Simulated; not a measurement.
# Zr2C: further runs on a relaxed guess, part 2 of 3

Aim: for this structure of Zr2C, compute bands, density of states and charges, tighten the relaxation, test it by its phonons and repeat the electronic structure at other levels of theory.

DFT PBE, scalar-relativistic, plane waves, PAW. Earlier steps stand in the parts before.

### 4 Relaxing to 0.001 eV/Å, on the response runs' mesh and smearing

input.yaml reads:

```yaml
crystal:
  lattice:
    - [1.6677326798, 0.9628659116, 5.3828681]
    - [-1.6677326798, 0.9628659116, 5.3828681]
    - [0.0, -1.9257318233, 5.3828681]
  atoms:
    - { symbol: Zr, position: [0.255569, 0.255569, 0.255569] }
    - { symbol: Zr, position: [0.744431, 0.744431, 0.744431] }
    - { symbol: C, position: [0.0, 0.0, 0.0] }
basis:
  ecutwfc: 420
kpoints:
  mp_grid: { grid: [18, 18, 18] }
hamiltonian:
  xc: pbe
scf:
  occupations: { method: fermi_dirac, width: 0.15 }
output:
  forces: true
  stress: true
  eigenvalues: true
relax:
  adjacent_minimum: "off"
  f_tol: 0.001
  max_steps: 60
  cell: { stress_tol: 0.01 }
```

Started as:

```bash
$ dft run input.yaml --threads 1 --pin off --max-ram 3072MiB --backend cpu --events-out ev --progress --plain --runs-dir out
```

Log:

```text
Warning: RAYON_NUM_THREADS=1 ignored (pool sized by the plan → 1); use --threads N
basis.fft_grid_basis auto: the FFT boxes are laid along the combinations [[1, 0, -1], [0, 1, -1], [0, 0, 1]] of the cell's own vectors, 3.335, 3.335 and 5.717 Å long. The dense box has 24×24×40 points. Along the cell's own vectors, as sized, it would have 40×40×40, 2.78 times as many. Of the 12 symmetry operations that the crystal satisfies within crystal.symmetry.tolerance (time reversal apart; of a slab, those that keep its plane) the dense box along the cell's own vectors carries 12, and the one as laid loses 8 of those. basis.fft_grid_basis: typed keeps the cell's own vectors: state it where this run's energies or levels are differenced outside the engine with another run's, or held beside a run that keeps those vectors.
band count auto-derived: 19 (N_el = 28.0; filled up to band 14; 18 by the electrons, moments and atoms)
Engine: dft, aarch64-unknown-linux-gnu
Pseudopotentials: kind: paw
Pseudopotential: Zr, paw, valence charge 12, recommended cutoff 420 eV (normal), Zr.paw
Pseudopotential: C, paw, valence charge 4, recommended cutoff 420 eV (normal), C.paw
Functional definition: PBE
  parameter kappa = 0.804
  parameter beta = 0.06672455060314922
  exchange = pbe_x(kappa = kappa, mu = beta*pi^2/3)
  correlation = pbe_c(beta = beta)
Crystal: 3 atoms, lattice volume = 51.863 Å³
Basis set: ecut = 420 eV, 1031 PW (Γ), FFT grids on a1−a3, a2−a3, a3, exchange–correlation on 48×48×80 points (8 copies of the dense FFT grid, shifted against one another)
Bands: 19, of which v1, the nominal top of the filled ones, is band 14 counted from 1 (13 counted from 0)
Symmetry: 12 space group operations
Space group: R-3m (ITA 166), of the structure as read, at distance tolerance 3.7e-5 Å
k-points: 580 of 5832
Non-local potential: Zr, projectors of the file, l = 0: 3, l = 1: 2, l = 2: 2, l = 3: 2
Non-local potential: C, projectors of the file, l = 0: 2, l = 1: 2, l = 2: 1
PAW form: soft (Blöchl's): semilocal exchange-correlation on the pseudo side does not see the compensation charge
PAW one-centre angular grid: Zr, 590 points (default); XC on 64 Gauss nodes
PAW one-centre angular grid: C, 110 points (default); XC on 64 Gauss nodes
Initial density: superposition of atomic densities (neutral atoms: chi_scale 0, normalization atom), corrected by the library's trained network
Initial wavefunctions: pseudopotential atomic-orbital guess
Functional: x = pbe(κ = 0.804, μ = 0.2195149727645171), c = pbe(β = 0.06672455060314922)
SCF iter   1: F=—  HF=-8620.600998 eV  |F-HF|=—  |Δ(HF+E_count)|=         —  Δρ=5.78e-3  dr2=2.37e-2  ethr=1.77e-3  ⟨swp⟩=4.8  Hψ=43657  notcnv=0
preconditioner: auto → Kerker (q_TF=auto, 2.462 Å⁻¹)  [metal: Δε(μ)=0.006 eV  Ē_g=6.144 eV  σ=0.150 eV  W_gap=0.01  n_scr=16 (ndim 8)  ℏωp=17.9 eV  f_vac=0.000  D(μ)=1.64/eV (n_scr^D=16)]
SCF iter   2: F=—  HF=-8620.596732 eV  |F-HF|=—  |Δ(HF+E_count)|=   4.27e-3  Δρ=3.44e-3  dr2=1.04e-2  ethr=8.46e-5  ⟨swp⟩=1.0  Hψ=15664  notcnv=0
SCF iter   3: F=—  HF=-8620.594369 eV  |F-HF|=—  |Δ(HF+E_count)|=   2.36e-3  Δρ=6.85e-4  dr2=4.36e-4  ethr=3.72e-5  ⟨swp⟩=2.4  Hψ=14572  notcnv=0
SCF iter   4: F=—  HF=-8620.594298 eV  |F-HF|=—  |Δ(HF+E_count)|=   7.09e-5  Δρ=2.55e-4  dr2=2.91e-5  ethr=1.56e-6  ⟨swp⟩=2.0  Hψ=14138  notcnv=0
SCF iter   5: F=—  HF=-8620.594291 eV  |F-HF|=—  |Δ(HF+E_count)|=   7.32e-6  Δρ=5.61e-5  dr2=2.32e-6  ethr=1.04e-7  ⟨swp⟩=2.3  Hψ=15688  notcnv=0
SCF iter   6: F=—  HF=-8620.594291 eV  |F-HF|=—  |Δ(HF+E_count)|=   3.49e-8  Δρ=1.72e-5  dr2=1.33e-7  ethr=8.29e-9  ⟨swp⟩=2.8  Hψ=16549  notcnv=0
SCF iter   7: F=-8620.594291 eV  HF=-8620.594291 eV  |F-HF|=1.84e-9  |Δ(HF+E_count)|=   1.14e-8  Δρ=2.35e-6  dr2=4.66e-9  ethr=3.57e-10  ⟨swp⟩=4.1  Hψ=33293  notcnv=0
SCF 1 converged in 7 iterations: F = -8620.594291 eV  dr2 = 4.66e-9
relax step   1: F+E_penalty+E_count = -8620.59429068 eV  Δ(F+E_penalty+E_count) = +0.000e0 eV  max|allowed force component| = 1.051e-2 eV/Å  Δτ_max = 0.0000 Å  P = +0.260 GPa  Ω = 51.863 Å³  (7 SCF iters, dr2 threshold 1.00e-7 eV, accepted)
Crystal: 3 atoms, lattice volume = 52.294 Å³
Basis set: ecut = 420 eV, 1033 PW (Γ), FFT grids on a1−a3, a2−a3, a3, exchange–correlation on 48×48×80 points (8 copies of the dense FFT grid, shifted against one another)
Initial density: handed on by an earlier stage of this run
Initial wavefunctions: those handed on with the density
iter 1 solved again at ethr=2.09e-6 eV; its pass at ethr=3.10e-3 eV (dr2=5.84e-4 eV) is discarded
SCF iter   1: F=—  HF=-8620.593194 eV  |F-HF|=—  |Δ(HF+E_count)|=         —  Δρ=7.34e-4  dr2=6.00e-4  ethr=2.09e-6  ⟨swp⟩=2.2  Hψ=64446  notcnv=0
preconditioner: auto → Kerker (q_TF=auto, 2.459 Å⁻¹)  [metal: Δε(μ)=0.021 eV  Ē_g=6.109 eV  σ=0.150 eV  W_gap=0.04  n_scr=16 (ndim 8)  ℏωp=17.8 eV  f_vac=0.000  D(μ)=1.69/eV (n_scr^D=16)]
SCF iter   2: F=—  HF=-8620.593107 eV  |F-HF|=—  |Δ(HF+E_count)|=   8.71e-5  Δρ=4.18e-4  dr2=2.45e-4  ethr=2.09e-6  ⟨swp⟩=1.0  Hψ=11020  notcnv=0
SCF iter   3: F=—  HF=-8620.593046 eV  |F-HF|=—  |Δ(HF+E_count)|=   6.03e-5  Δρ=8.28e-5  dr2=7.10e-6  ethr=8.77e-7  ⟨swp⟩=2.5  Hψ=14745  notcnv=0
SCF iter   4: F=—  HF=-8620.593042 eV  |F-HF|=—  |Δ(HF+E_count)|=   4.49e-6  Δρ=3.02e-5  dr2=1.02e-6  ethr=2.53e-8  ⟨swp⟩=2.0  Hψ=14561  notcnv=0
SCF iter   5: F=-8620.593042 eV  HF=-8620.593042 eV  |F-HF|=9.85e-9  |Δ(HF+E_count)|=   2.08e-7  Δρ=8.65e-6  dr2=3.64e-8  ethr=8.13e-10  ⟨swp⟩=4.8  Hψ=41887  notcnv=0
SCF 2 converged in 5 iterations: F = -8620.593042 eV  dr2 = 3.64e-8
relax step   2: F+E_penalty+E_count = -8620.59304156 eV  Δ(F+E_penalty+E_count) = +1.249e-3 eV  max|allowed force component| = 5.980e-2 eV/Å  Δτ_max = 0.0080 Å  P = -0.521 GPa  Ω = 52.294 Å³  energy of the carried Pulay correction = -2.877e-4 eV  (5 SCF iters, dr2 threshold 2.28e-7 eV, rejected (line search))
Crystal: 3 atoms, lattice volume = 51.978 Å³
iter 1 solved again at ethr=3.00e-6 eV; its pass at ethr=3.10e-3 eV (dr2=8.41e-4 eV) is discarded
SCF iter   1: F=—  HF=-8620.594477 eV  |F-HF|=—  |Δ(HF+E_count)|=         —  Δρ=7.90e-4  dr2=8.74e-4  ethr=3.00e-6  ⟨swp⟩=3.0  Hψ=64615  notcnv=0
preconditioner: auto → Kerker (q_TF=auto, 2.461 Å⁻¹)  [metal: Δε(μ)=0.004 eV  Ē_g=6.113 eV  σ=0.150 eV  W_gap=0.01  n_scr=16 (ndim 8)  ℏωp=17.8 eV  f_vac=0.000  D(μ)=1.69/eV (n_scr^D=16)]
SCF iter   2: F=—  HF=-8620.594358 eV  |F-HF|=—  |Δ(HF+E_count)|=   1.19e-4  Δρ=4.32e-4  dr2=2.95e-4  ethr=3.00e-6  ⟨swp⟩=1.0  Hψ=11020  notcnv=0
SCF iter   3: F=—  HF=-8620.594288 eV  |F-HF|=—  |Δ(HF+E_count)|=   6.98e-5  Δρ=1.55e-4  dr2=4.25e-5  ethr=1.05e-6  ⟨swp⟩=2.2  Hψ=13247  notcnv=0
SCF iter   4: F=—  HF=-8620.594276 eV  |F-HF|=—  |Δ(HF+E_count)|=   1.16e-5  Δρ=4.86e-5  dr2=2.02e-6  ethr=1.52e-7  ⟨swp⟩=2.0  Hψ=14418  notcnv=0
SCF iter   5: F=—  HF=-8620.594275 eV  |F-HF|=—  |Δ(HF+E_count)|=   9.53e-7  Δρ=1.20e-5  dr2=1.03e-7  ethr=7.20e-9  ⟨swp⟩=2.0  Hψ=14251  notcnv=0
SCF iter   6: F=—  HF=-8620.594275 eV  |F-HF|=—  |Δ(HF+E_count)|=   2.29e-8  Δρ=2.28e-6  dr2=5.51e-9  ethr=3.67e-10  ⟨swp⟩=2.0  Hψ=18540  notcnv=0
SCF iter   7: F=—  HF=-8620.594275 eV  |F-HF|=—  |Δ(HF+E_count)|=   1.19e-9  Δρ=5.86e-7  dr2=2.67e-10  ethr=1.97e-11  ⟨swp⟩=2.4  Hψ=15532  notcnv=0
SCF iter   8: F=—  HF=-8620.594275 eV  |F-HF|=—  |Δ(HF+E_count)|=  6.91e-11  Δρ=1.46e-7  dr2=9.71e-12  ethr=1.00e-12  ⟨swp⟩=2.4  Hψ=14440  notcnv=0
SCF iter   9: F=-8620.594275 eV  HF=-8620.594275 eV  |F-HF|=1.82e-12  |Δ(HF+E_count)|=    0.00e0  Δρ=1.93e-8  dr2=5.02e-13  ethr=1.00e-12  ⟨swp⟩=5.0  Hψ=41361  notcnv=0
SCF 3 converged in 9 iterations: F = -8620.594275 eV  dr2 = 5.02e-13
relax step   3: F+E_penalty+E_count = -8620.59427522 eV  Δ(F+E_penalty+E_count) = +1.546e-5 eV  max|allowed force component| = 1.022e-2 eV/Å  Δτ_max = 0.0001 Å  P = -0.086 GPa  Ω = 51.978 Å³  energy of the carried Pulay correction = -7.710e-5 eV  (9 SCF iters, accepted)
Crystal: 3 atoms, lattice volume = 51.961 Å³
iter 1 solved again at ethr=7.95e-8 eV; its pass at ethr=3.10e-3 eV (dr2=2.22e-5 eV) is discarded
SCF iter   1: F=—  HF=-8620.594309 eV  |F-HF|=—  |Δ(HF+E_count)|=         —  Δρ=1.33e-4  dr2=2.14e-5  ethr=7.95e-8  ⟨swp⟩=3.0  Hψ=62804  notcnv=0
preconditioner: auto → Kerker (q_TF=auto, 2.461 Å⁻¹)  [metal: Δε(μ)=0.012 eV  Ē_g=6.121 eV  σ=0.150 eV  W_gap=0.02  n_scr=16 (ndim 8)  ℏωp=17.8 eV  f_vac=0.000  D(μ)=1.68/eV (n_scr^D=16)]
SCF iter   2: F=—  HF=-8620.594302 eV  |F-HF|=—  |Δ(HF+E_count)|=   6.34e-6  Δρ=4.21e-5  dr2=3.23e-6  ethr=7.65e-8  ⟨swp⟩=2.0  Hψ=13417  notcnv=0
SCF iter   3: F=—  HF=-8620.594302 eV  |F-HF|=—  |Δ(HF+E_count)|=   6.02e-7  Δρ=1.84e-5  dr2=6.65e-7  ethr=1.15e-8  ⟨swp⟩=1.3  Hψ=11678  notcnv=0
SCF iter   4: F=-8620.594302 eV  HF=-8620.594302 eV  |F-HF|=2.28e-8  |Δ(HF+E_count)|=   1.91e-7  Δρ=4.49e-6  dr2=2.74e-8  ethr=1.16e-10  ⟨swp⟩=3.0  Hψ=42918  notcnv=0
SCF 4 converged in 4 iterations: F = -8620.594302 eV  dr2 = 2.74e-8
relax step   4: F+E_penalty+E_count = -8620.59430151 eV  Δ(F+E_penalty+E_count) = -2.629e-5 eV  max|allowed force component| = 1.004e-4 eV/Å  Δτ_max = 0.0005 Å  P = -0.000 GPa  Ω = 51.961 Å³  energy of the carried Pulay correction = -6.539e-5 eV  (4 SCF iters, dr2 threshold 3.24e-8 eV, accepted)
Initial wavefunctions: pseudopotential atomic-orbital guess (no wavefunctions were taken with the density)
iter 1 solved again at ethr=1.54e-7 eV; its pass at ethr=3.10e-3 eV (dr2=4.33e-5 eV) is discarded
SCF iter   1: F=—  HF=-8620.594372 eV  |F-HF|=—  |Δ(HF+E_count)|=         —  Δρ=7.22e-6  dr2=3.46e-8  ethr=1.54e-7  ⟨swp⟩=3.0  Hψ=72113  notcnv=0
preconditioner: auto → Kerker (q_TF=auto, 2.461 Å⁻¹)  [metal: Δε(μ)=0.011 eV  Ē_g=6.120 eV  σ=0.150 eV  W_gap=0.02  n_scr=16 (ndim 8)  ℏωp=17.8 eV  f_vac=0.000  D(μ)=1.68/eV (n_scr^D=16)]
SCF iter   2: F=—  HF=-8620.594369 eV  |F-HF|=—  |Δ(HF+E_count)|=   2.98e-6  Δρ=3.53e-6  dr2=9.17e-9  ethr=1.23e-10  ⟨swp⟩=2.0  Hψ=19241  notcnv=0
SCF iter   3: F=—  HF=-8620.594369 eV  |F-HF|=—  |Δ(HF+E_count)|=  1.60e-10  Δρ=1.15e-6  dr2=1.87e-9  ethr=3.28e-11  ⟨swp⟩=2.3  Hψ=14305  notcnv=0
SCF iter   4: F=—  HF=-8620.594369 eV  |F-HF|=—  |Δ(HF+E_count)|=  4.11e-10  Δρ=3.00e-7  dr2=1.22e-10  ethr=6.66e-12  ⟨swp⟩=2.1  Hψ=13738  notcnv=0
SCF iter   5: F=—  HF=-8620.594369 eV  |F-HF|=—  |Δ(HF+E_count)|=  2.00e-11  Δρ=1.10e-7  dr2=3.00e-12  ethr=1.00e-12  ⟨swp⟩=2.0  Hψ=12470  notcnv=0
SCF iter   6: F=-8620.594369 eV  HF=-8620.594369 eV  |F-HF|=5.46e-12  |Δ(HF+E_count)|=  1.82e-12  Δρ=2.41e-8  dr2=4.23e-13  ethr=1.00e-12  ⟨swp⟩=5.0  Hψ=40246  notcnv=0
SCF 5 converged in 6 iterations: F = -8620.594369 eV  dr2 = 4.23e-13
relax step   5: F+E_penalty+E_count = -8620.59436942 eV  Δ(F+E_penalty+E_count) = -6.791e-5 eV  max|allowed force component| = 3.467e-4 eV/Å  Δτ_max = 0.0000 Å  P = +0.002 GPa  Ω = 51.961 Å³  stress off target by 1.20e-2 GPa  SCF on the basis re-selected at this cell (its energy is not comparable with the rows above)  (6 SCF iters)
basis re-selected at this cell: Δ(F+E_penalty+E_count) = -6.791e-5 eV, ΔP = +0.002 GPa vs the last step (what re-selecting the basis moved, of the pressure what is left beyond the Pulay correction that the steps carried, after the strain that the cell walked since its last selection, with what the two solves' SCF thresholds leave and, on support functions, any second-order correction that the steps lacked; it is no measure of the basis error at this ecutwfc). This SCF's stress stands 1.20e-2 GPa from its target on what of the cell is left free (relax.cell.stress_tol is 1.00e-2 GPa) and its largest allowed force component is 3.47e-4 eV/Å (relax.f_tol is 1.00e-3 eV/Å): not within both, so this SCF does not close the relaxation
Crystal: 3 atoms, lattice volume = 51.962 Å³
iter 1 solved again at ethr=3.20e-11 eV; its pass at ethr=3.10e-3 eV (dr2=8.95e-9 eV) is discarded
SCF iter   1: F=—  HF=-8620.594372 eV  |F-HF|=—  |Δ(HF+E_count)|=         —  Δρ=4.28e-6  dr2=9.62e-9  ethr=3.20e-11  ⟨swp⟩=3.0  Hψ=69988  notcnv=0
SCF iter   2: F=—  HF=-8620.594369 eV  |F-HF|=—  |Δ(HF+E_count)|=   2.79e-6  Δρ=2.38e-6  dr2=3.40e-9  ethr=3.20e-11  ⟨swp⟩=2.9  Hψ=18501  notcnv=0
SCF iter   3: F=-8620.594369 eV  HF=-8620.594369 eV  |F-HF|=8.00e-11  |Δ(HF+E_count)|=  9.48e-10  Δρ=3.08e-7  dr2=1.11e-10  ethr=1.28e-12  ⟨swp⟩=3.0  Hψ=43366  notcnv=0
SCF 6 converged in 3 iterations: F = -8620.594369 eV  dr2 = 1.11e-10
relax step   6: F+E_penalty+E_count = -8620.59436890 eV  Δ(F+E_penalty+E_count) = +5.242e-7 eV  max|allowed force component| = 8.181e-5 eV/Å  Δτ_max = 0.0000 Å  P = +0.000 GPa  Ω = 51.962 Å³  energy of the carried Pulay correction = -6.662e-7 eV  (3 SCF iters, dr2 threshold 3.58e-10 eV, accepted)
iter 1 solved again at ethr=1.55e-7 eV; its pass at ethr=3.10e-3 eV (dr2=4.35e-5 eV) is discarded
SCF iter   1: F=—  HF=-8620.594372 eV  |F-HF|=—  |Δ(HF+E_count)|=         —  Δρ=1.16e-6  dr2=6.02e-10  ethr=1.55e-7  ⟨swp⟩=3.0  Hψ=72112  notcnv=0
eigensolver tolerance schedule: the retry pair's looser diagonalisation over-reported the residual by 72266.41 of it (diagonalisation noise at an unbounded share of the residual, at the tolerance the schedule requests for it); recorded, not acted on — ethr = c·dr2/N_el stays at c = 1.0e-1
SCF iter   2: F=—  HF=-8620.594369 eV  |F-HF|=—  |Δ(HF+E_count)|=   2.97e-6  Δρ=5.84e-7  dr2=1.33e-10  ethr=2.15e-12  ⟨swp⟩=3.0  Hψ=28373  notcnv=0
SCF iter   3: F=—  HF=-8620.594369 eV  |F-HF|=—  |Δ(HF+E_count)|=  2.18e-11  Δρ=3.81e-7  dr2=6.10e-11  ethr=1.00e-12  ⟨swp⟩=1.0  Hψ=11020  notcnv=0
SCF iter   4: F=—  HF=-8620.594369 eV  |F-HF|=—  |Δ(HF+E_count)|=  1.82e-11  Δρ=1.42e-7  dr2=6.62e-12  ethr=1.00e-12  ⟨swp⟩=2.6  Hψ=18211  notcnv=0
SCF iter   5: F=—  HF=-8620.594369 eV  |F-HF|=—  |Δ(HF+E_count)|=  1.82e-12  Δρ=1.26e-7  dr2=5.29e-12  ethr=1.00e-12  ⟨swp⟩=1.0  Hψ=11020  notcnv=0
SCF iter   6: F=-8620.594369 eV  HF=-8620.594369 eV  |F-HF|=3.64e-12  |Δ(HF+E_count)|=  1.82e-12  Δρ=6.05e-8  dr2=1.18e-12  ethr=1.00e-12  ⟨swp⟩=3.0  Hψ=40571  notcnv=0
SCF 7 converged in 6 iterations: F = -8620.594369 eV  dr2 = 1.18e-12
relax step   7: F+E_penalty+E_count = -8620.59436940 eV  Δ(F+E_penalty+E_count) = -5.059e-7 eV  max|allowed force component| = 6.659e-5 eV/Å  Δτ_max = 0.0000 Å  P = +0.000 GPa  Ω = 51.962 Å³  stress off target by 1.17e-3 GPa  SCF on the basis re-selected at this cell (its energy is not comparable with the rows above)  (6 SCF iters)
basis re-selected at this cell: Δ(F+E_penalty+E_count) = -5.059e-7 eV, ΔP = -0.000 GPa vs the last step (what re-selecting the basis moved, of the pressure what is left beyond the Pulay correction that the steps carried, after the strain that the cell walked since its last selection, with what the two solves' SCF thresholds leave and, on support functions, any second-order correction that the steps lacked; it is no measure of the basis error at this ecutwfc). This SCF's stress stands 1.17e-3 GPa from its target on what of the cell is left free (relax.cell.stress_tol is 1.00e-2 GPa) and its largest allowed force component is 6.66e-5 eV/Å (relax.f_tol is 1.00e-3 eV/Å): within both
SCF converged after 6 iterations
Free energy (F): -8620.594369 eV
Harris-Foulkes:  -8620.594369 eV  (|F-HF|=3.64e-12)
Internal energy: -8620.463879 eV  (E = F + TS)
E sigma→0 (E₀):  -8620.529124 eV
Entropy (-TS):   -0.130491 eV (-43.497 meV/atom)
Fermi energy:    13.594008 eV
--- Per-component energies (eV) ---
  E_band       = -174.246089
  E_kinetic    = 755.097989
  E_local      = -1412.532809  (includes V_loc(G=0)·N_el)
  E_nonlocal   = 184.480420
  E_hartree    = 453.883116
  E_xc         = -372.685081
  E_vxc        = -443.150886  (∫ρ·V_xc dr)
  E_paw        = -6006.092215  (= ΣΔE_a)
  E_vpaw       = -165.907064  (= ΣTr[D̂ρ^β])
  E_aug_tail   = 0.000058  (compensation charges beyond the density's cutoff)
  E_ewald      = -2222.615358
  E_smearing   = -0.130491  (= −TS)
  E_closure    = 0.000000  (closes the sum)
  Σ components = -8620.594369   (vs F -8620.594369, Δ=0.00e0)
--- Forces (eV/Å), atoms counted from 1 ---
  atom   1  Zr     0.00000000     0.00000000    -0.00006659
  atom   2  Zr    -0.00000000    -0.00000000     0.00006659
  atom   3  C      0.00000000     0.00000000    -0.00000000
  max |Σ_I F_I| component: 4.63e-18 eV/Å
--- Stress (GPa, compression-positive) ---
       -0.000323       0.000000      -0.000000
        0.000000      -0.000323      -0.000000
       -0.000000      -0.000000       0.001168
  P = ⅓ Tr σ = 0.0002 GPa (0.002 kbar)
--- Band table (eV; the first three rows and the last of 580) ---
  k-point 0: bands = ["-34.9386", "-34.8227", "-13.4630", "-12.7107", "-12.7107", "-12.6254", "-12.6097", "-12.6097", "3.0824", "8.8950", "10.9284", "10.9284", "11.5787", "14.4086", "14.4086", "14.7524", "16.4422", "16.4422", "17.5664"]
  k-point 1: bands = ["-34.9359", "-34.8217", "-13.4551", "-12.7298", "-12.7152", "-12.6283", "-12.6265", "-12.6132", "3.1177", "8.9618", "10.6847", "10.9474", "11.8062", "14.3164", "14.4547", "14.7836", "16.1176", "16.4347", "17.6148"]
  k-point 2: bands = ["-34.9281", "-34.8190", "-13.4320", "-12.7829", "-12.7280", "-12.6785", "-12.6346", "-12.6234", "3.2161", "9.1544", "10.3086", "10.9982", "12.1184", "14.0634", "14.5892", "14.8837", "15.5517", "16.4471", "17.4667"]
  k-point 579: bands = ["-34.9118", "-34.8501", "-13.2361", "-12.8758", "-12.6835", "-12.6835", "-12.6374", "-12.6374", "3.3125", "8.4666", "11.0469", "11.0469", "12.5350", "13.6521", "14.7697", "14.7697", "16.2357", "16.2357", "16.5373"]
--- Relaxed structure (5 steps of the walk, 4 accepted, 2 SCFs on fresh bases) ---
  F+E_penalty+E_count = -8620.59436940 eV   max|allowed force component| = 6.659e-5 eV/Å   (the final SCF, on the basis selected at the relaxed cell)
  cell:  # Å, volume = 51.9616 Å³
    - [1.6684896296939966, 0.9633029368272445, 5.388218490775251]
    - [-1.6684896296939966, 0.9633029368272445, 5.388218490775251]
    - [5.303253034339304e-34, -1.9266058737045393, 5.388218490766303]
  atoms:
    - { symbol: Zr, position: [0.2556085983218664, 0.2556085983218664, 0.25560859832186644] }
    - { symbol: Zr, position: [0.7443914016781334, 0.7443914016781334, 0.7443914016781336] }
    - { symbol: C, position: [1.6784765920780098e-21, 1.678476592078013e-21, 1.6784765920514993e-21] }
```

It took 3.5 min on 1 thread of Arm Neoverse V1, shared host; peak memory 0.75 GiB.

Relaxation path:

```csv
step,energy from step 1 (eV/cell),largest force component (eV/Å),pressure (GPa),volume (Å³)
1,0.0000,0.0105,0.26,51.86
2,0.0012,0.0598,-0.52,52.29
3,0.0000,0.0102,-0.09,51.98
4,0.0000,0.0001,0.00,51.96
5,-0.0001,0.0003,0.00,51.96
6,-0.0001,0.0001,0.00,51.96
7,-0.0001,0.0001,0.00,51.96
```

Step 1 is the start. Steps 5, 7 each repeat the geometry before them on a plane-wave basis chosen anew, so the energy can jump there without any move. Step 2 was tried and not accepted.

Lengths and angles in the start's conventional setting:

|  | before | after | change |
| --- | --- | --- | --- |
| a (Å) | 3.335 | 3.337 | 0.0 % |
| b (Å) | 3.335 | 3.337 | 0.0 % |
| c (Å) | 16.149 | 16.165 | +0.1 % |
| volume (Å³/atom) | 17.29 | 17.32 | +0.2 % |
| shortest distance (Å) | 2.299 | 2.300 | 0.0 % |
| space group (0.01 Å) | R-3m | R-3m | same |

Forces and stress were held to the start's 12 operations: a distortion of lower symmetry was not tested.

[end of part 2 of 3]
